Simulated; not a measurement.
# TaTi: from a guess to a relaxed structure, part 2 of 3

Where does this trial cell of TaTi go when cell and atoms are let free?

DFT PBE, scalar-relativistic, plane waves, PAW. Earlier steps stand in the parts before.

## 3. Rough relaxation on the coarse mesh

File input.yaml:

```yaml
crystal:
  lattice:
    - [3.09388106, 0.0, 0.0]
    - [-1.54694053, 2.67937959, 0.0]
    - [0.0, 0.0, 3.02964812]
  atoms:
    - { symbol: Ti, position: [0.0, 0.0, 0.0] }
    - { symbol: Ta, position: [0.33333333, 0.66666667, 0.5] }
basis:
  ecutwfc: 420
kpoints:
  mp_grid: { grid: [6, 6, 6] }
hamiltonian:
  xc: pbe
scf:
  occupations: { method: gaussian, width: 0.1 }
  lower_state_search: "off"
output:
  forces: true
  stress: true
  eigenvalues: true
relax:
  adjacent_minimum: "off"
  f_tol: 0.04
  max_steps: 70
  cell: { stress_tol: 0.4 }
```

Launch:

```
> dft run input.yaml --threads 1 --pin off --max-ram 2560MiB --backend cpu --events-out ev --progress --plain --runs-dir out
```

The program printed:

```text
Warning: RAYON_NUM_THREADS=1 ignored (pool sized by the plan → 1); use --threads N
Engine: dft, x86_64-unknown-linux-gnu
Pseudopotentials: kind: paw
Pseudopotential: Ti, paw, valence charge 12, recommended cutoff 420 eV (normal), Ti.paw
Pseudopotential: Ta, paw, valence charge 13, recommended cutoff 420 eV (normal), Ta.paw
Functional definition: PBE
  parameter kappa = 0.804
  parameter beta = 0.06672455060314922
  exchange = pbe_x(kappa = kappa, mu = beta*pi^2/3)
  correlation = pbe_c(beta = beta)
Crystal: 2 atoms, lattice volume = 25.115 Å³
Basis set: ecut = 420 eV, 515 PW (Γ), exchange–correlation on 48×48×48 points (8 copies of the dense FFT grid, shifted against one another)
Bands: 17, of which v1, the nominal top of the filled ones, is band 13 counted from 1 (12 counted from 0)
Symmetry: 12 space group operations
Space group: P-6m2 (ITA 187), of the structure as read, at distance tolerance 2.9e-5 Å
k-points: 28 of 216 (time reversal used)
Non-local potential: Ti, projectors of the file, l = 0: 3, l = 1: 2, l = 2: 3, l = 3: 1
Non-local potential: Ta, projectors of the file, l = 0: 3, l = 1: 2, l = 2: 2, l = 3: 1
PAW form: soft (Blöchl's): semilocal exchange-correlation on the pseudo side does not see the compensation charge
PAW one-centre angular grid: Ti, 590 points (default); XC on 64 Gauss nodes
PAW one-centre angular grid: Ta, 590 points (default); XC on 64 Gauss nodes
Initial density: superposition of atomic densities (neutral atoms: chi_scale 0, normalization atom), corrected by the library's trained network
Initial wavefunctions: pseudopotential atomic-orbital guess
Functional: x = pbe(κ = 0.804, μ = 0.2195149727645171), c = pbe(β = 0.06672455060314922)
SCF iter   1: F=—  HF=-12427.529040 eV  |F-HF|=—  |Δ(HF+E_count)|=         —  Δρ=1.32e-2  dr2=2.42e-2  ethr=1.77e-3  ⟨swp⟩=5.2  Hψ=2192  notcnv=0
preconditioner: auto → none  [metal: Δε(μ)=0.091 eV  Ē_g=5.647 eV  σ=0.100 eV  W_gap=0.40  n_scr=8 (ndim 8)  ℏωp=22.2 eV  f_vac=0.000  D(μ)=1.63/eV (n_scr^D=20)  sad-step TF]
SCF iter   2: F=—  HF=-12427.525379 eV  |F-HF|=—  |Δ(HF+E_count)|=   3.66e-3  Δρ=7.80e-3  dr2=1.06e-2  ethr=9.69e-5  ⟨swp⟩=1.2  Hψ=707  notcnv=0
SCF iter   3: F=—  HF=-12427.522605 eV  |F-HF|=—  |Δ(HF+E_count)|=   2.77e-3  Δρ=4.28e-4  dr2=2.53e-5  ethr=4.26e-5  ⟨swp⟩=2.0  Hψ=594  notcnv=0
SCF iter   4: F=—  HF=-12427.522607 eV  |F-HF|=—  |Δ(HF+E_count)|=   2.10e-6  Δρ=1.10e-4  dr2=3.57e-6  ethr=1.01e-7  ⟨swp⟩=2.0  Hψ=748  notcnv=0
SCF iter   5: F=—  HF=-12427.522607 eV  |F-HF|=—  |Δ(HF+E_count)|=   3.77e-7  Δρ=3.92e-5  dr2=5.53e-7  ethr=1.43e-8  ⟨swp⟩=2.2  Hψ=658  notcnv=0
SCF iter   6: F=-12427.522606 eV  HF=-12427.522606 eV  |F-HF|=9.93e-10  |Δ(HF+E_count)|=   1.82e-7  Δρ=5.55e-6  dr2=4.71e-9  ethr=4.00e-10  ⟨swp⟩=6.6  Hψ=2097  notcnv=0
SCF 1 converged in 6 iterations: F = -12427.522606 eV  dr2 = 4.71e-9
relax step   1: F+E_penalty+E_count = -12427.52260649 eV  Δ(F+E_penalty+E_count) = +0.000e0 eV  max|allowed force component| = 4.071e-16 eV/Å  Δτ_max = 0.0000 Å  P = +106.833 GPa  Ω = 25.115 Å³  (6 SCF iters, dr2 threshold 1.00e-7 eV, accepted)
Crystal: 2 atoms, lattice volume = 27.914 Å³
Basis set: ecut = 420 eV, 551 PW (Γ), exchange–correlation on 48×48×48 points (8 copies of the dense FFT grid, shifted against one another)
Initial density: handed on by an earlier stage of this run
Initial wavefunctions: those handed on with the density
iter 1 solved again at ethr=1.59e-4 eV; its pass at ethr=3.10e-3 eV (dr2=3.98e-2 eV) is discarded
SCF iter   1: F=—  HF=-12429.096474 eV  |F-HF|=—  |Δ(HF+E_count)|=         —  Δρ=1.03e-2  dr2=4.00e-2  ethr=1.59e-4  ⟨swp⟩=1.0  Hψ=3115  notcnv=0
preconditioner: auto → none  [metal: Δε(μ)=0.080 eV  Ē_g=5.137 eV  σ=0.100 eV  W_gap=0.42  n_scr=8 (ndim 8)  ℏωp=21.1 eV  f_vac=0.000  D(μ)=2.07/eV (n_scr^D=20)]
SCF iter   2: F=—  HF=-12429.092311 eV  |F-HF|=—  |Δ(HF+E_count)|=   4.16e-3  Δρ=3.50e-3  dr2=4.47e-3  ethr=1.59e-4  ⟨swp⟩=2.1  Hψ=659  notcnv=0
SCF iter   3: F=—  HF=-12429.092785 eV  |F-HF|=—  |Δ(HF+E_count)|=   4.74e-4  Δρ=4.18e-4  dr2=4.14e-5  ethr=1.79e-5  ⟨swp⟩=2.0  Hψ=555  notcnv=0
SCF iter   4: F=—  HF=-12429.092833 eV  |F-HF|=—  |Δ(HF+E_count)|=   4.80e-5  Δρ=1.09e-4  dr2=3.12e-6  ethr=1.65e-7  ⟨swp⟩=3.0  Hψ=808  notcnv=0
iter 5 did not close the SCF: its close was put off for the readings that it lacked (scf_convergence_deferred on its scf_iter line)
SCF iter   5: F=-12429.092835 eV  HF=-12429.092835 eV  |F-HF|=1.10e-7  |Δ(HF+E_count)|=   2.58e-6  Δρ=1.94e-5  dr2=1.40e-7  ethr=1.25e-8  ⟨swp⟩=2.0  Hψ=604  notcnv=0
SCF iter   6: F=-12429.092835 eV  HF=-12429.092835 eV  |F-HF|=1.15e-9  |Δ(HF+E_count)|=   5.21e-8  Δρ=5.25e-6  dr2=3.69e-9  ethr=5.62e-10  ⟨swp⟩=2.3  Hψ=1600  notcnv=0
the search or the solves at the SCF's close seem to have found levels that the self-consistency loop had missed (the run counts 1). By its estimate they hold under 1e-12 electrons; where the run keeps them, the occupations were computed again with them
SCF 2 converged in 6 iterations: F = -12429.092835 eV  dr2 = 3.69e-9
relax step   2: F+E_penalty+E_count = -12429.09283537 eV  Δ(F+E_penalty+E_count) = -1.570e0 eV  max|allowed force component| = 2.591e-16 eV/Å  Δτ_max = 0.0000 Å  P = +65.058 GPa  Ω = 27.914 Å³  energy of the carried Pulay correction = -1.589e-3 eV  (6 SCF iters, dr2 threshold 2.00e-7 eV, accepted)
Crystal: 2 atoms, lattice volume = 30.583 Å³
Basis set: ecut = 420 eV, 623 PW (Γ), exchange–correlation on 48×48×48 points (8 copies of the dense FFT grid, shifted against one another)
iter 1 solved again at ethr=7.87e-5 eV; its pass at ethr=3.10e-3 eV (dr2=1.97e-2 eV) is discarded
SCF iter   1: F=—  HF=-12430.022111 eV  |F-HF|=—  |Δ(HF+E_count)|=         —  Δρ=6.98e-3  dr2=1.97e-2  ethr=7.87e-5  ⟨swp⟩=1.0  Hψ=3212  notcnv=0
preconditioner: auto → none  [metal: Δε(μ)=0.094 eV  Ē_g=4.704 eV  σ=0.100 eV  W_gap=0.44  n_scr=8 (ndim 8)  ℏωp=20.1 eV  f_vac=0.000  D(μ)=2.38/eV (n_scr^D=20)]
SCF iter   2: F=—  HF=-12430.019704 eV  |F-HF|=—  |Δ(HF+E_count)|=   2.41e-3  Δρ=2.28e-3  dr2=2.13e-3  ethr=7.87e-5  ⟨swp⟩=2.1  Hψ=680  notcnv=0
SCF iter   3: F=—  HF=-12430.019928 eV  |F-HF|=—  |Δ(HF+E_count)|=   2.24e-4  Δρ=2.71e-4  dr2=1.58e-5  ethr=8.54e-6  ⟨swp⟩=2.0  Hψ=566  notcnv=0
SCF iter   4: F=—  HF=-12430.019955 eV  |F-HF|=—  |Δ(HF+E_count)|=   2.61e-5  Δρ=6.09e-5  dr2=1.42e-6  ethr=6.31e-8  ⟨swp⟩=2.7  Hψ=830  notcnv=0
iter 5 did not close the SCF: its close was put off for the readings that it lacked (scf_convergence_deferred on its scf_iter line)
SCF iter   5: F=-12430.019955 eV  HF=-12430.019955 eV  |F-HF|=4.84e-8  |Δ(HF+E_count)|=   5.23e-7  Δρ=1.26e-5  dr2=6.57e-8  ethr=5.69e-9  ⟨swp⟩=2.4  Hψ=684  notcnv=0
SCF iter   6: F=-12430.019955 eV  HF=-12430.019955 eV  |F-HF|=7.13e-10  |Δ(HF+E_count)|=   2.34e-8  Δρ=3.21e-6  dr2=2.15e-9  ethr=2.63e-10  ⟨swp⟩=2.2  Hψ=1532  notcnv=0
SCF 3 converged in 6 iterations: F = -12430.019955 eV  dr2 = 2.15e-9
relax step   3: F+E_penalty+E_count = -12430.01995509 eV  Δ(F+E_penalty+E_count) = -9.271e-1 eV  max|allowed force component| = 5.366e-16 eV/Å  Δτ_max = 0.0000 Å  P = +37.152 GPa  Ω = 30.583 Å³  energy of the carried Pulay correction = -2.948e-3 eV  (6 SCF iters, dr2 threshold 2.00e-7 eV, accepted)
[... from here on, the SCF cycles and remarks between the steps are left out ...]
relax step   4: F+E_penalty+E_count = -12430.52499745 eV  Δ(F+E_penalty+E_count) = -5.050e-1 eV  max|allowed force component| = 3.751e-16 eV/Å  Δτ_max = 0.0000 Å  P = +18.946 GPa  Ω = 33.035 Å³  energy of the carried Pulay correction = -4.077e-3 eV  (6 SCF iters, dr2 threshold 2.00e-7 eV, accepted)
relax step   5: F+E_penalty+E_count = -12430.76813400 eV  Δ(F+E_penalty+E_count) = -2.431e-1 eV  max|allowed force component| = 1.388e-16 eV/Å  Δτ_max = 0.0000 Å  P = +8.307 GPa  Ω = 34.796 Å³  energy of the carried Pulay correction = -4.809e-3 eV  (6 SCF iters, dr2 threshold 2.00e-7 eV, accepted)
relax step   6: F+E_penalty+E_count = -12430.89175894 eV  Δ(F+E_penalty+E_count) = -1.236e-1 eV  max|allowed force component| = 4.529e-16 eV/Å  Δτ_max = 0.0000 Å  P = +2.498 GPa  Ω = 35.627 Å³  energy of the carried Pulay correction = -5.102e-3 eV  (6 SCF iters, dr2 threshold 2.00e-7 eV, accepted)
relax step   7: F+E_penalty+E_count = -12430.95973831 eV  Δ(F+E_penalty+E_count) = -6.798e-2 eV  max|allowed force component| = 1.110e-16 eV/Å  Δτ_max = 0.0000 Å  P = -0.753 GPa  Ω = 35.762 Å³  energy of the carried Pulay correction = -5.088e-3 eV  (6 SCF iters, dr2 threshold 2.00e-7 eV, accepted)
relax step   8: F+E_penalty+E_count = -12430.98464954 eV  Δ(F+E_penalty+E_count) = -2.491e-2 eV  max|allowed force component| = 5.850e-16 eV/Å  Δτ_max = 0.0000 Å  P = +0.799 GPa  Ω = 34.744 Å³  energy of the carried Pulay correction = -4.575e-3 eV  (6 SCF iters, dr2 threshold 2.00e-7 eV, accepted)
relax step   9: F+E_penalty+E_count = -12430.98677511 eV  Δ(F+E_penalty+E_count) = -2.126e-3 eV  max|allowed force component| = 5.274e-16 eV/Å  Δτ_max = 0.0000 Å  P = +0.116 GPa  Ω = 34.994 Å³  energy of the carried Pulay correction = -4.696e-3 eV  (6 SCF iters, dr2 threshold 2.00e-7 eV, accepted)
relax step  10: F+E_penalty+E_count = -12431.19371573 eV  Δ(F+E_penalty+E_count) = -2.069e-1 eV  max|allowed force component| = 5.234e-16 eV/Å  Δτ_max = 0.0000 Å  P = +6.576 GPa  Ω = 34.994 Å³  stress off target by 1.62e1 GPa  SCF on the basis re-selected at this cell (its energy is not comparable with the rows above)  (7 SCF iters)
relax step  11: F+E_penalty+E_count = -12431.31069849 eV  Δ(F+E_penalty+E_count) = -1.170e-1 eV  max|allowed force component| = 5.160e-16 eV/Å  Δτ_max = 0.0000 Å  P = +3.777 GPa  Ω = 35.588 Å³  energy of the carried Pulay correction = -1.586e-4 eV  (6 SCF iters, dr2 threshold 2.00e-7 eV, accepted)
relax step  12: F+E_penalty+E_count = -12431.41820246 eV  Δ(F+E_penalty+E_count) = -1.075e-1 eV  max|allowed force component| = 4.429e-16 eV/Å  Δτ_max = 0.0000 Å  P = +2.382 GPa  Ω = 35.815 Å³  energy of the carried Pulay correction = -2.249e-4 eV  (6 SCF iters, dr2 threshold 2.00e-7 eV, accepted)
relax step  13: F+E_penalty+E_count = -12431.51316094 eV  Δ(F+E_penalty+E_count) = -9.496e-2 eV  max|allowed force component| = 3.053e-16 eV/Å  Δτ_max = 0.0000 Å  P = +2.032 GPa  Ω = 35.728 Å³  energy of the carried Pulay correction = -1.976e-4 eV  (6 SCF iters, dr2 threshold 2.00e-7 eV, accepted)
relax step  14: F+E_penalty+E_count = -12431.57876655 eV  Δ(F+E_penalty+E_count) = -6.561e-2 eV  max|allowed force component| = 2.313e-16 eV/Å  Δτ_max = 0.0000 Å  P = +1.825 GPa  Ω = 35.600 Å³  energy of the carried Pulay correction = -1.585e-4 eV  (6 SCF iters, dr2 threshold 2.00e-7 eV, accepted)
relax step  15: F+E_penalty+E_count = -12431.59454915 eV  Δ(F+E_penalty+E_count) = -1.578e-2 eV  max|allowed force component| = 3.701e-16 eV/Å  Δτ_max = 0.0000 Å  P = +0.078 GPa  Ω = 35.880 Å³  energy of the carried Pulay correction = -2.419e-4 eV  (6 SCF iters, dr2 threshold 2.00e-7 eV, accepted)
relax step  16: F+E_penalty+E_count = -12431.59568330 eV  Δ(F+E_penalty+E_count) = -1.134e-3 eV  max|allowed force component| = 1.388e-16 eV/Å  Δτ_max = 0.0000 Å  P = +0.284 GPa  Ω = 35.783 Å³  energy of the carried Pulay correction = -2.117e-4 eV  (6 SCF iters, dr2 threshold 2.00e-7 eV, accepted)
relax step  17: F+E_penalty+E_count = -12431.60675683 eV  Δ(F+E_penalty+E_count) = -1.107e-2 eV  max|allowed force component| = 1.388e-16 eV/Å  Δτ_max = 0.0000 Å  P = +0.765 GPa  Ω = 35.783 Å³  stress off target by 1.73e0 GPa  SCF on the basis re-selected at this cell (its energy is not comparable with the rows above)  (7 SCF iters)
relax step  18: F+E_penalty+E_count = -12431.60858670 eV  Δ(F+E_penalty+E_count) = -1.830e-3 eV  max|allowed force component| = 1.480e-16 eV/Å  Δτ_max = 0.0000 Å  P = +0.246 GPa  Ω = 35.879 Å³  energy of the carried Pulay correction = -2.053e-5 eV  (6 SCF iters, dr2 threshold 2.00e-7 eV, accepted)
Basis set: ecut = 420 eV, 701 PW (Γ), exchange–correlation on 40×40×72 points (8 copies of the dense FFT grid, shifted against one another)
iter 1 solved again at ethr=7.66e-8 eV; its pass at ethr=3.10e-3 eV (dr2=1.92e-5 eV) is discarded
SCF iter   1: F=—  HF=-12431.608605 eV  |F-HF|=—  |Δ(HF+E_count)|=         —  Δρ=1.38e-4  dr2=1.47e-7  ethr=7.66e-8  ⟨swp⟩=2.9  Hψ=3257  notcnv=0
preconditioner: auto → none  [metal: Δε(μ)=0.024 eV  Ē_g=3.759 eV  σ=0.100 eV  W_gap=0.13  n_scr=8 (ndim 8)  ℏωp=18.6 eV  f_vac=0.000  D(μ)=3.98/eV (n_scr^D=54)]
SCF iter   2: F=—  HF=-12431.608614 eV  |F-HF|=—  |Δ(HF+E_count)|=   9.09e-6  Δρ=6.88e-5  dr2=3.74e-8  ethr=5.90e-10  ⟨swp⟩=2.3  Hψ=713  notcnv=0
SCF iter   3: F=—  HF=-12431.608618 eV  |F-HF|=—  |Δ(HF+E_count)|=   3.54e-6  Δρ=1.59e-6  dr2=2.53e-9  ethr=1.50e-10  ⟨swp⟩=1.0  Hψ=476  notcnv=0
iter 4 did not close the SCF: its close was put off for the readings that it lacked (scf_convergence_deferred on its scf_iter line)
SCF iter   4: F=-12431.608618 eV  HF=-12431.608618 eV  |F-HF|=3.64e-12  |Δ(HF+E_count)|=  1.44e-10  Δρ=2.93e-7  dr2=1.43e-11  ethr=1.01e-11  ⟨swp⟩=1.1  Hψ=483  notcnv=0
iter 5 did not close the SCF: its close was put off for the readings that it lacked (scf_convergence_deferred on its scf_iter line)
SCF iter   5: F=-12431.608618 eV  HF=-12431.608618 eV  |F-HF|=7.28e-12  |Δ(HF+E_count)|=  3.64e-12  Δρ=1.20e-7  dr2=2.57e-12  ethr=1.00e-12  ⟨swp⟩=1.0  Hψ=476  notcnv=0
iter 6 did not close the SCF: its close was put off for the readings that it lacked (scf_convergence_deferred on its scf_iter line)
SCF iter   6: F=-12431.608618 eV  HF=-12431.608618 eV  |F-HF|=7.28e-12  |Δ(HF+E_count)|=  7.28e-12  Δρ=3.53e-8  dr2=1.62e-12  ethr=1.00e-12  ⟨swp⟩=1.0  Hψ=476  notcnv=0
iter 7 did not close the SCF: its close was put off for the readings that it lacked (scf_convergence_deferred on its scf_iter line)
SCF iter   7: F=-12431.608618 eV  HF=-12431.608618 eV  |F-HF|=7.28e-12  |Δ(HF+E_count)|=  7.28e-12  Δρ=9.73e-9  dr2=8.12e-14  ethr=1.00e-12  ⟨swp⟩=1.0  Hψ=476  notcnv=0
SCF iter   8: F=-12431.608618 eV  HF=-12431.608618 eV  |F-HF|=3.64e-12  |Δ(HF+E_count)|=  5.46e-12  Δρ=1.63e-9  dr2=1.17e-15  ethr=1.00e-12  ⟨swp⟩=1.0  Hψ=1064  notcnv=0
SCF 19 converged in 8 iterations: F = -12431.608618 eV  dr2 = 1.17e-15
relax step  19: F+E_penalty+E_count = -12431.60861793 eV  Δ(F+E_penalty+E_count) = -3.123e-5 eV  max|allowed force component| = 1.480e-16 eV/Å  Δτ_max = 0.0000 Å  P = +0.245 GPa  Ω = 35.879 Å³  stress off target by 3.20e-1 GPa  SCF on the basis re-selected at this cell (its energy is not comparable with the rows above)  (8 SCF iters)
basis re-selected at this cell: Δ(F+E_penalty+E_count) = -3.123e-5 eV, ΔP = -0.001 GPa vs the last step (what re-selecting the basis moved, of the pressure what is left beyond the Pulay correction that the steps carried, after the strain that the cell walked since its last selection, with what the two solves' SCF thresholds leave and, on support functions, any second-order correction that the steps lacked; it is no measure of the basis error at this ecutwfc). The dense FFT grid was sized anew with the basis: this SCF ran on 20×20×36 points, the steps before it on 20×20×32, so part of this shift can come from that change (see relax.cell in the input reference). This SCF's stress stands 3.20e-1 GPa from its target on what of the cell is left free (relax.cell.stress_tol is 4.00e-1 GPa) and its largest allowed force component is 1.48e-16 eV/Å (relax.f_tol is 4.00e-2 eV/Å): within both
SCF converged after 8 iterations
Free energy (F): -12431.608618 eV
Harris-Foulkes:  -12431.608618 eV  (|F-HF|=3.64e-12)
Internal energy: -12431.588708 eV  (E = F + TS)
E sigma→0 (E₀):  -12431.598663 eV
Entropy (-TS):   -0.019910 eV (-9.955 meV/atom)
Fermi energy:    16.046904 eV
--- Per-component energies (eV) ---
  E_band       = -268.207065
  E_kinetic    = 637.701171
  E_local      = -1377.599188  (includes V_loc(G=0)·N_el)
  E_nonlocal   = 22.677018
  E_hartree    = 528.978186
  E_xc         = -315.630299
  E_vxc        = -325.604025  (∫ρ·V_xc dr)
  E_paw        = -9443.926098  (= ΣΔE_a)
  E_vpaw       = -283.338666  (= ΣTr[D̂ρ^β])
  E_aug_tail   = 0.000253  (compensation charges beyond the density's cutoff)
  E_ewald      = -2483.789750
  E_smearing   = -0.019910  (= −TS)
  E_closure    = 0.000000  (closes the sum)
  Σ components = -12431.608618   (vs F -12431.608618, Δ=0.00e0)
--- Forces (eV/Å), atoms counted from 1 ---
  atom   1  Ti     0.00000000    -0.00000000     0.00000000
  atom   2  Ta    -0.00000000     0.00000000    -0.00000000
  max |Σ_I F_I| component: 7.40e-17 eV/Å
--- Stress (GPa, compression-positive) ---
        0.208054       0.000000       0.000000
       -0.000000       0.208054       0.000000
        0.000000       0.000000       0.319518
  P = ⅓ Tr σ = 0.2452 GPa (2.452 kbar)
--- Band table (eV; the first three rows and the last of 28) ---
  k-point 0: bands = ["-51.4538", "-40.7311", "-18.1829", "-17.5175", "-17.5175", "-16.8385", "-16.7356", "-16.7356", "8.6392", "12.3113", "16.5358", "16.5484", "16.6555", "16.6555", "17.2465", "17.2465", "17.9480"]
  k-point 1: bands = ["-51.4538", "-40.7313", "-18.1522", "-17.5166", "-17.5166", "-16.8747", "-16.7365", "-16.7365", "8.8542", "12.2444", "16.1232", "16.4223", "16.5764", "16.5764", "17.1218", "17.1218", "18.1992"]
  k-point 2: bands = ["-51.4537", "-40.7317", "-18.0850", "-17.5149", "-17.5149", "-16.9529", "-16.7384", "-16.7384", "9.4015", "11.9479", "15.5052", "16.1241", "16.4967", "16.4967", "16.8743", "16.8743", "18.6802"]
  k-point 27: bands = ["-51.3700", "-40.6481", "-18.2029", "-18.1597", "-17.9487", "-17.0673", "-17.0041", "-16.8617", "14.1211", "14.1671", "14.4112", "14.5315", "15.4081", "15.7694", "17.6539", "17.7500", "19.5530"]
--- Relaxed structure (16 steps of the walk, 16 accepted, 3 SCFs on fresh bases) ---
  F+E_penalty+E_count = -12431.60861793 eV   max|allowed force component| = 1.480e-16 eV/Å   (the final SCF, on the basis selected at the relaxed cell)
  cell:  # Å, volume = 35.8795 Å³
    - [2.931417557192614, -1.803707187554015e-17, 4.069403414969705e-34]
    - [-1.465708778596307, 2.538682073628527, -2.0347017074848524e-34]
    - [3.984917382524331e-34, -1.775124425440666e-85, 4.821253689022908]
  atoms:
    - { symbol: Ti, position: [-1.8503717008154234e-17, -9.251858607474706e-18, 0.0] }
    - { symbol: Ta, position: [0.3333333333333332, 0.6666666666666664, 0.4999999999999999] }
```

Wall time 19 s (1 thread of Intel Xeon 6975P-C (Granite Rapids), shared host); peak memory 0.39 GiB.

Step by step:

```
step  E - E(step 1) (eV/cell)  largest force component (eV/Å)  pressure (GPa)  volume (Å³)
   1                   0.0000                          0.0000          106.83        25.11
   2                  -1.5702                          0.0000           65.06        27.91
   3                  -2.4973                          0.0000           37.15        30.58
   4                  -3.0024                          0.0000           18.95        33.04
   5                  -3.2455                          0.0000            8.31        34.80
   6                  -3.3692                          0.0000            2.50        35.63
   7                  -3.4371                          0.0000           -0.75        35.76
   8                  -3.4620                          0.0000            0.80        34.74
   9                  -3.4642                          0.0000            0.12        34.99
  10                  -3.6711                          0.0000            6.58        34.99
  11                  -3.7881                          0.0000            3.78        35.59
  12                  -3.8956                          0.0000            2.38        35.81
  13                  -3.9906                          0.0000            2.03        35.73
  14                  -4.0562                          0.0000            1.83        35.60
  15                  -4.0719                          0.0000            0.08        35.88
  16                  -4.0731                          0.0000            0.28        35.78
  17                  -4.0842                          0.0000            0.77        35.78
  18                  -4.0860                          0.0000            0.25        35.88
  19                  -4.0860                          0.0000            0.25        35.88
```

Step 1 is the start. Steps 10, 17, 19 each repeat the geometry before them on a plane-wave basis chosen anew, so the energy can jump there without any move.

|  | before | after | change |
| --- | --- | --- | --- |
| a (Å) | 3.094 | 2.931 | -5.3 % |
| b (Å) | 3.094 | 2.931 | -5.3 % |
| c (Å) | 3.030 | 4.821 | +59.1 % |
| volume (Å³/atom) | 12.56 | 17.94 | +42.9 % |
| shortest distance (Å) | 2.342 | 2.931 | +25.2 % |
| space group (0.01 Å) | P-6m2 | P-6m2 | same |

Forces and stress were held to the start's 12 operations: a distortion of lower symmetry was not tested.

(Part 2 of 3 ends here.)
